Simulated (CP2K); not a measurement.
# WO3 (tungsten trioxide) at revPBE-D3(BJ)/TZV2P-MOLOPT-PBE-GTH (core potential)

Aim: the energy change on altering one bond length of WO3 (tungsten trioxide) at revPBE-D3(BJ)/TZV2P-MOLOPT-PBE-GTH (core potential), from 2 runs. 

The results are computed with CP2K 2026.2.

1 further run of the same task is left out (set aside as unsound or not needed).

### 1 The system as given

WO3 has 4 atoms, charge 0, and is taken as a singlet. SMILES: `[O]=[W](=[O])=[O]`. The shape is that of a PBE0-D4/def2-TZVP optimisation.

Bond lengths: O1–W2 1.716 Å, W2–O3 1.716 Å, W2–O4 1.716 Å. Angles: O1–W2–O3 107.5°, O1–W2–O4 107.5°, O3–W2–O4 107.5°.

### 2 A single-point energy at revPBE-D3(BJ)/TZV2P-MOLOPT-PBE-GTH (core potential)

File molecule.xyz:

```xyz
4

O     -0.237500     0.265200     1.555000
W     -0.366400    -0.283700    -0.065200
O      1.071700    -1.143300    -0.433900
O     -0.412200     1.101500    -1.076300
```

File job.inp:

```
&GLOBAL
  PROJECT job
  RUN_TYPE ENERGY
  PRINT_LEVEL MEDIUM
&END GLOBAL

&FORCE_EVAL
  METHOD QS
  &DFT
    BASIS_SET_FILE_NAME BASIS_MOLOPT_UZH
    POTENTIAL_FILE_NAME POTENTIAL_UZH
    &QS
      METHOD GPW
      EPS_DEFAULT 1.0E-10
    &END QS
    &MGRID
      CUTOFF 400
      REL_CUTOFF 50
      NGRIDS 4
    &END MGRID
    &POISSON
      PERIODIC NONE
      POISSON_SOLVER MULTIPOLE
    &END POISSON
    &SCF
      SCF_GUESS ATOMIC
      EPS_SCF 1.0E-06
      MAX_SCF 50
      &OT
        MINIMIZER DIIS
        PRECONDITIONER FULL_SINGLE_INVERSE
      &END OT
      &OUTER_SCF
        EPS_SCF 1.0E-06
        MAX_SCF 8
      &END OUTER_SCF
    &END SCF
    &XC
      &XC_FUNCTIONAL
        &PBE
          PARAMETRIZATION REVPBE
        &END PBE
      &END XC_FUNCTIONAL
      &VDW_POTENTIAL
        POTENTIAL_TYPE PAIR_POTENTIAL
        &PAIR_POTENTIAL
          TYPE DFTD3(BJ)
          PARAMETER_FILE_NAME dftd3.dat
          REFERENCE_FUNCTIONAL revPBE
          R_CUTOFF 15
        &END PAIR_POTENTIAL
      &END VDW_POTENTIAL
    &END XC
    &PRINT
      &MOMENTS
        PERIODIC F
        REFERENCE COM
        MAX_MOMENT 1
      &END MOMENTS
      &MO_CUBES
        NLUMO 3
        NHOMO -1
        WRITE_CUBE F
      &END MO_CUBES
      &HIRSHFELD OFF
      &END HIRSHFELD
    &END PRINT
  &END DFT
  &SUBSYS
    &CELL
      ABC 8.5 9.2 9.6
      PERIODIC NONE
    &END CELL
    &TOPOLOGY
      COORD_FILE_NAME molecule.xyz
      COORD_FILE_FORMAT XYZ
      &CENTER_COORDINATES
      &END CENTER_COORDINATES
    &END TOPOLOGY
    &KIND O
      BASIS_SET TZV2P-MOLOPT-PBE-GTH-q6
      POTENTIAL GTH-PBE-q6
    &END KIND
    &KIND W
      BASIS_SET TZV2P-MOLOPT-PBE-GTH-q14
      POTENTIAL GTH-PBE-q14
    &END KIND
  &END SUBSYS
&END FORCE_EVAL
```

Run with:

```bash
$ OMP_NUM_THREADS=1 cp2k.psmp -i job.inp -o job.out
```

Standard output:

```text
CP2K| version string:                                       CP2K version 2026.2
 CP2K| Input file name                                                   job.inp

 GLOBAL| Basis set file name                                    BASIS_MOLOPT_UZH
 GLOBAL| Potential file name                                       POTENTIAL_UZH
 GLOBAL| Coordinate file name                                       molecule.xyz
 GLOBAL| Method name                                                        CP2K
 GLOBAL| Project name                                                        job
 GLOBAL| Run type                                                         ENERGY
 GLOBAL| FFT library                                                       FFTW3
 GLOBAL| Diagonalization library                                       ScaLAPACK
 GLOBAL| Global print level                                               MEDIUM
 GLOBAL| Total number of message passing processes                             1
 GLOBAL| Number of threads for this process                                    1
 GLOBAL| CPU model name                                                  UNKNOWN

 CELL| Volume [angstrom^3]:                                           750.720000
 CELL| Vector a [angstrom]:       8.500     0.000     0.000   |a| =     8.500000
 CELL| Vector b [angstrom]:       0.000     9.200     0.000   |b| =     9.200000
 CELL| Vector c [angstrom]:       0.000     0.000     9.600   |c| =     9.600000
 CELL| Angle (b,c), alpha [degree]:                                    90.000000
 CELL| Angle (a,c), beta  [degree]:                                    90.000000
 CELL| Angle (a,b), gamma [degree]:                                    90.000000
 CELL| Numerically orthorhombic:                                             YES
 CELL| Periodicity                                                          NONE

 GENERATE|  Preliminary Number of Bonds generated:                             0
 GENERATE|  Achieved consistency in connectivity generation.

 PW_GRID| Information for grid number                                          1
 PW_GRID| Cutoff [a.u.]                                                     34.5
 PW_GRID| spherical cutoff:                                                   NO
 PW_GRID|   Bounds   1              0      49                Points:          50
 PW_GRID|   Bounds   2              0      49                Points:          50
 PW_GRID|   Bounds   3              0      49                Points:          50
 PW_GRID| Volume element (a.u.^3)  0.4053E-01     Volume (a.u.^3)      5066.1097
 PW_GRID| Grid span                                                    HALFSPACE

 DFT| Spin restricted Kohn-Sham (RKS) calculation                            RKS
 DFT| Multiplicity                                                             1
 DFT| Number of spin states                                                    1
 DFT| Charge                                                                   0
 DFT| Self-interaction correction (SIC)                                       NO
 DFT| Cutoffs: density                                              1.000000E-10
 DFT|          gradient                                             1.000000E-10
 DFT|          tau                                                  1.000000E-10
 DFT|          cutoff_smoothing_range                               0.000000E+00
 DFT| XC density smoothing                                                  NONE
 DFT| XC derivatives                                                          PW

 FUNCTIONAL| PBE:

 vdW POTENTIAL|                                                   Pair Potential
 vdW POTENTIAL|          DFT-D3 (Version 3.1)
 vdW POTENTIAL|          Potential Form: S. Grimme et al, JCP 132: 154104 (2010)
 vdW POTENTIAL|          BJ Damping: S. Grimme et al, JCC 32: 1456 (2011)
 vdW POTENTIAL|          Cutoff Radius [Bohr]:                             28.35
 vdW POTENTIAL|          s6 Scaling Factor:                               1.0000
 vdW POTENTIAL|          a1 Damping Factor:                               0.5238
 vdW POTENTIAL|          s8 Scaling Factor:                               2.3550
 vdW POTENTIAL|          a2 Damping Factor:                               3.5016
 vdW POTENTIAL|          Cutoff for CN calculation:                   0.1000E-05

 QS| Method:                                                                 GPW
 QS| Density plane wave grid type                        NON-SPHERICAL FULLSPACE
 QS| Number of grid levels:                                                    4
 QS| Density cutoff [a.u.]:                                                200.0
 QS| Multi grid cutoff [a.u.]: 1) grid level                               200.0
 QS|                           2) grid level                                66.7
 QS|                           3) grid level                                22.2
 QS|                           4) grid level                                 7.4
 QS| Grid level progression factor:                                          3.0
 QS| Relative density cutoff [a.u.]:                                        25.0
 QS| Interaction thresholds: eps_pgf_orb:                                1.0E-05
 QS|                         eps_filter_matrix:                          0.0E+00
 QS|                         eps_core_charge:                            1.0E-12
 QS|                         eps_rho_gspace:                             1.0E-10
 QS|                         eps_rho_rspace:                             1.0E-10
 QS|                         eps_gvg_rspace:                             1.0E-05
 QS|                         eps_ppl:                                    1.0E-02
[... 133 lines left out ...]
  Step     Update method      Time    Convergence         Total energy    Change
[... 3 lines left out ...]
  Decoupling Energy:                                               0.0018983465
[... 3 lines left out ...]
  Decoupling Energy:                                               0.0017310519
[... 3 lines left out ...]
  Decoupling Energy:                                               0.0017736447
[... 3 lines left out ...]
  Decoupling Energy:                                               0.0011648951
[... 3 lines left out ...]
  Decoupling Energy:                                               0.0016092459
[... 3 lines left out ...]
  Decoupling Energy:                                               0.0019507245
[... 3 lines left out ...]
  Decoupling Energy:                                               0.0021132387
[... 3 lines left out ...]
  Decoupling Energy:                                               0.0023041587
[... 3 lines left out ...]
  Decoupling Energy:                                               0.0023579566
[... 3 lines left out ...]
  Decoupling Energy:                                               0.0025206363
[... 3 lines left out ...]
  Decoupling Energy:                                               0.0025860048
[... 3 lines left out ...]
  Decoupling Energy:                                               0.0026508772
[... 3 lines left out ...]
  Decoupling Energy:                                               0.0026682282
[... 3 lines left out ...]
  Decoupling Energy:                                               0.0026999780
[... 3 lines left out ...]
  Decoupling Energy:                                               0.0027402348
[... 3 lines left out ...]
  Decoupling Energy:                                               0.0027517334
[... 3 lines left out ...]
  Decoupling Energy:                                               0.0027668046
[... 3 lines left out ...]
  Decoupling Energy:                                               0.0027894713
[... 3 lines left out ...]
  Decoupling Energy:                                               0.0028000065
[... 3 lines left out ...]
  Decoupling Energy:                                               0.0028085504
[... 3 lines left out ...]
  Decoupling Energy:                                               0.0028133253
[... 3 lines left out ...]
  Decoupling Energy:                                               0.0028182476
[... 3 lines left out ...]
  Decoupling Energy:                                               0.0028200833
[... 3 lines left out ...]
  Decoupling Energy:                                               0.0028219441
[... 3 lines left out ...]
  Decoupling Energy:                                               0.0028213110
[... 12 lines left out ...]
  Hartree energy:                                              71.22696435219251
[... 1 line left out ...]
  Dispersion energy:                                           -0.00610016583418
[... 3 lines left out ...]
  outer SCF iter =    1 RMS gradient =   0.51E-04 energy =       -116.2914463382
[... 15 lines left out ...]
  Decoupling Energy:                                               0.0028211091
[... 3 lines left out ...]
  Decoupling Energy:                                               0.0028206439
[... 3 lines left out ...]
  Decoupling Energy:                                               0.0028212794
[... 1 line left out ...]
  Decoupling Energy:                                               0.0028205942
     6 OT DIIS     0.80E-01    1.0     0.00003368      -116.2914528267 -3.51E-07
  Decoupling Energy:                                               0.0028208543
     7 OT DIIS     0.80E-01    1.0     0.00003133      -116.2914528812 -5.46E-08
  Decoupling Energy:                                               0.0028206082
     8 OT DIIS     0.80E-01    1.0     0.00002042      -116.2914529069 -2.57E-08
  Decoupling Energy:                                               0.0028207651
     9 OT DIIS     0.80E-01    1.0     0.00000959      -116.2914529199 -1.29E-08
  Decoupling Energy:                                               0.0028207021
    10 OT DIIS     0.80E-01    1.0     0.00000743      -116.2914529262 -6.38E-09
  Decoupling Energy:                                               0.0028207024
    11 OT DIIS     0.80E-01    1.0     0.00000776      -116.2914529281 -1.85E-09
  Decoupling Energy:                                               0.0028206990
    12 OT DIIS     0.80E-01    1.1     0.00000979      -116.2914529286 -4.75E-10
  Decoupling Energy:                                               0.0028206979
    13 OT DIIS     0.80E-01    1.1     0.00000405      -116.2914529296 -1.03E-09
  Decoupling Energy:                                               0.0028207072
    14 OT DIIS     0.80E-01    1.1     0.00000245      -116.2914529299 -2.98E-10
  Decoupling Energy:                                               0.0028206952
    15 OT DIIS     0.80E-01    1.0     0.00000220      -116.2914529300 -1.29E-10
  Decoupling Energy:                                               0.0028207093
    16 OT DIIS     0.80E-01    1.0     0.00000143      -116.2914529301 -1.05E-10
  Decoupling Energy:                                               0.0028206950
    17 OT DIIS     0.80E-01    1.0     0.00000122      -116.2914529302 -5.11E-11
  Decoupling Energy:                                               0.0028207055
    18 OT DIIS     0.80E-01    1.0     0.00000080      -116.2914529302 -3.90E-11

  *** SCF run converged in    18 steps ***

  Electronic density on regular grids:        -32.0000000011       -0.0000000011
  Core density on regular grids:               31.9999999982       -0.0000000018
  Total charge density on r-space grids:       -0.0000000029
  Total charge density g-space grids:          -0.0000000029

  Overlap energy of the core charge distribution:               0.00000357011034
  Self energy of the core charge distribution:               -226.95282703436337
  Core Hamiltonian energy:                                     57.58662112453953
  Hartree energy:                                              71.22705048673488
  Exchange-correlation energy:                                -18.14620091141791
  Dispersion energy:                                           -0.00610016583418

  Total energy:                                              -116.29145293023069

  outer SCF iter =    2 RMS gradient =   0.80E-06 energy =       -116.2914529302
  outer SCF loop converged in   2 iterations or   68 steps

 !-----------------------------------------------------------------------------!
                     Mulliken Population Analysis

 #  Atom  Element  Kind  Atomic population                           Net charge
       1     O        1          6.441301                             -0.441301
       2     W        2         12.675752                              1.324248
       3     O        1          6.440699                             -0.440699
       4     O        1          6.442248                             -0.442248
 # Total charge                             32.000000                 -0.000000

 !-----------------------------------------------------------------------------!

 ELECTRIC/MAGNETIC MOMENTS
  Reference Point [Bohr]              6.91418596      8.33624788      8.52652039
  Charges
    Electronic=    -32.00000000    Core=    32.00000000    Total=    -0.00000000
  Dipoles are based on the traditional operator.
  Dipole moment [Debye]
    X= -0.4366193E+01 Y= -0.3093875E+01 Z= -0.6935809E+00  Total=      5.3959951

  Eigenvalues of the occupied subspace spin            1
 ---------------------------------------------
      -2.95434659     -1.66537309     -1.66393465     -1.66385083
      -0.85684790     -0.83921778     -0.83918532     -0.38005455
      -0.37981912     -0.36290139     -0.36287361     -0.36211109
      -0.31373691     -0.27963098     -0.27949522     -0.26717293
 Fermi Energy [eV] :   -7.270145

  Using OT eigensolver for additional unoccupied orbitals spin            1
  Lowest Eigenvalues of the unoccupied subspace spin            1
 -----------------------------------------------------
 OT| Eigensolver reached convergence in 51 iterations
      -0.19977554     -0.10055722     -0.10052216

 HOMO - LUMO gap [eV] :    1.833976

 ENERGY| Total FORCE_EVAL ( QS ) energy [hartree]           -116.291452930230690

 MEMORY| Estimated peak process memory [MiB]                                 693

 -------------------------------------------------------------------------------
 ----                             MULTIGRID INFO                            ----
 -------------------------------------------------------------------------------
 count for grid        1:          32576          cutoff [a.u.]          200.00
 count for grid        2:          12749          cutoff [a.u.]           66.67
 count for grid        3:           7427          cutoff [a.u.]           22.22
 count for grid        4:           2730          cutoff [a.u.]            7.41
 total gridlevel count  :          55482

 -------------------------------------------------------------------------------
 -                                                                             -
 -                                T I M I N G                                  -
 -                                                                             -
 -------------------------------------------------------------------------------
 SUBROUTINE                       CALLS  ASD         SELF TIME        TOTAL TIME
                                MAXIMUM       AVERAGE  MAXIMUM  AVERAGE  MAXIMUM
 CP2K                                 1  1.0    0.056    0.056   69.048   69.048
 qs_energies                          1  2.0    0.000    0.000   68.600   68.600
 scf_env_do_scf                       1  3.0    0.000    0.000   68.075   68.075
 scf_env_do_scf_inner_loop           68  4.0    0.005    0.005   66.240   66.240
 qs_ks_update_qs_env                 70  5.0    0.001    0.001   59.282   59.282
 rebuild_ks_matrix                   68  6.0    0.000    0.000   59.278   59.278
 qs_ks_build_kohn_sham_matrix        68  7.0    0.007    0.007   59.277   59.277
 qs_vxc_create                       68  8.0    0.001    0.001   48.318   48.318
 xc_vxc_pw_create                    68  9.0    0.490    0.490   48.317   48.317
 xc_rho_set_and_dset_create          68 10.0    0.333    0.333   34.352   34.352
 fft_wrap_pw1pw2                   1162 10.3    0.018    0.018   30.992   30.992
 fft_wrap_pw1pw2_200                751 11.8    0.172    0.172   30.029   30.029
 xc_functional_eval                  68 11.0    0.001    0.001   26.447   26.447
 pbe_lda_eval                        68 12.0   26.446   26.446   26.446   26.446
 fft3d_s                           1163 12.3   19.012   19.012   19.023   19.023
 -------------------------------------------------------------------------------

 -------------------------------------------------------------------------------
```

It took 69 s on 1 thread of Arm Neoverse V1, shared host; peak memory 0.68 GiB.

(Part 1 of 2 ends here.)
